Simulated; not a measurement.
**BH5S (SMILES [BH3-][SH2+]) at revPBE/STO-3G**

What is the electronic atomisation energy of BH5S at revPBE/STO-3G? 

Program for the calculation: unnamed code.

50 further runs of the same task are left out: 1 that didn't finish, 49 set aside as unsound or not needed.

**1. The system as given**

BH5S: 7 atoms, total charge 0, spin state singlet. As SMILES, `[BH3-][SH2+]`. Geometry: relaxed at PBE0-D4/def2-TZVP.

Bond lengths: B1–S2 1.975 Å, B1–H3 1.207 Å, B1–H4 1.203 Å, B1–H5 1.207 Å, S2–H6 1.346 Å, S2–H7 1.346 Å. Angles: B1–S2–H6 103.7°, B1–S2–H7 103.7°, S2–B1–H3 100.3°, S2–B1–H4 107.0°, S2–B1–H5 100.3°, H6–S2–H7 92.5°, H3–B1–H4 116.2°, H3–B1–H5 113.7°, H4–B1–H5 116.2°.

**2. The energy at revPBE/STO-3G**

The input, run.yaml:

```yaml
crystal:
  periodic: [false, false, false]
  atoms:
    - {symbol: B, position_ang: [-0.525600, -0.461500, -0.504300]}
    - {symbol: S, position_ang: [0.568600, 0.977600, 0.290900]}
    - {symbol: H, position_ang: [-1.623200, 0.036400, -0.431500]}
    - {symbol: H, position_ang: [-0.344400, -1.447600, 0.159700]}
    - {symbol: H, position_ang: [-0.075400, -0.482100, -1.624500]}
    - {symbol: H, position_ang: [0.286000, 0.903800, 1.604900]}
    - {symbol: H, position_ang: [1.775400, 0.405500, 0.458900]}
basis:
  gaussian: {orbitals: STO-3G}
hamiltonian: {xc: {name: revPBE}}
accuracy: high
```

On the command line:

```bash
dft run run.yaml --threads 1 --pin off --max-ram 2610MiB --events-out events.jsonl --progress --plain --runs-dir runs
```

Standard output:

```text
Warning: RAYON_NUM_THREADS=1 ignored (pool sized by the plan → 1); use --threads N
Functional definition: revPBE
  name "revPBE"
  parameter kappa = 1.245
  parameter beta = 0.06672455060314922
  exchange = pbe_x(kappa = kappa, mu = beta*pi^2/3)
  correlation = pbe_c(beta = beta)
332 factors; integrals over basis functions are off by at most 9.3e-9 eV
mean field evaluation 1: about -11460.4706 eV, gradient 1.8e1 eV
mean field evaluation 2: about -11461.0822 eV, gradient 1.4e1 eV
mean field evaluation 4: about -11461.9352 eV, gradient 2.6e-1 eV
mean field evaluation 8: about -11461.8647 eV, gradient 1.5e-2 eV
mean field evaluation 16: about -11461.8647 eV, gradient 4.8e-8 eV
mean field -11461.86470679 eV, -421.2157588437 hartree, gradient 4.8e-8 eV, S^2 0.000000; 0 other end points of the search recorded, 0 dependent functions left out
reference -11461.86470918 eV, -421.2157589314 hartree; 13, 13 occupied and 6, 6 virtual orbitals, 332 factors
Total energy: -11461.86470918 eV, -421.2157589314 hartree
```

It took 1.2 s on 1 thread of Arm Neoverse V1, shared host; peak memory 0.097 GiB.

**3. The B atom, same level**

The input, in.yaml:

```yaml
crystal:
  periodic: [false, false, false]
  atoms:
    - {symbol: B, position_ang: [0.000000, 0.000000, 0.000000]}
basis:
  gaussian:
    orbitals: STO-3G
hamiltonian:
  xc: {name: revPBE}
accuracy: high
magnetization:
  spin_polarized: true
  initial_magnetization: 1
```

Run the same way, it converges to -24.26814 Eh (log not shown).

**4. The H atom at the same level**

The input, molecule.yaml:

```yaml
crystal:
  periodic: [false, false, false]
  atoms:
    - {symbol: H, position_ang: [0.000000, 0.000000, 0.000000]}
basis:
  gaussian:
    orbitals: STO-3G
magnetization:
  spin_polarized: true
  initial_magnetization: 1
hamiltonian:
  xc: {name: revPBE}
accuracy: high
```

Run the same way, it converges to -0.47010 Eh (log not shown).

**5. The S atom at the same level**

The input, job.yaml:

```yaml
crystal:
  periodic: [false, false, false]
  atoms:
    - {symbol: S, position_ang: [0.000000, 0.000000, 0.000000]}
basis:
  gaussian:
    orbitals: STO-3G
magnetization:
  spin_polarized: true
  initial_magnetization: 2
hamiltonian:
  xc: {name: revPBE}
accuracy: high
```

Run the same way, it converges to -393.59399 Eh (log not shown).

**6. Outcome**

Level: revPBE/STO-3G.

```
                     quantity          value
       molecule: total energy  -421.21576 Eh
         B atom: total energy   -24.26814 Eh
                 B atom: ⟨S²⟩          0.750
         H atom: total energy    -0.47010 Eh
                 H atom: ⟨S²⟩          0.750
         S atom: total energy  -393.59399 Eh
                 S atom: ⟨S²⟩          2.000
electronic atomisation energy      27.297 eV
```

What this shows: Taking the molecule apart into free atoms costs 27.30 eV (629 kcal/mol), before zero-point energy and without spin-orbit coupling. In a minimal basis such a difference can be off by several eV, whatever the method.
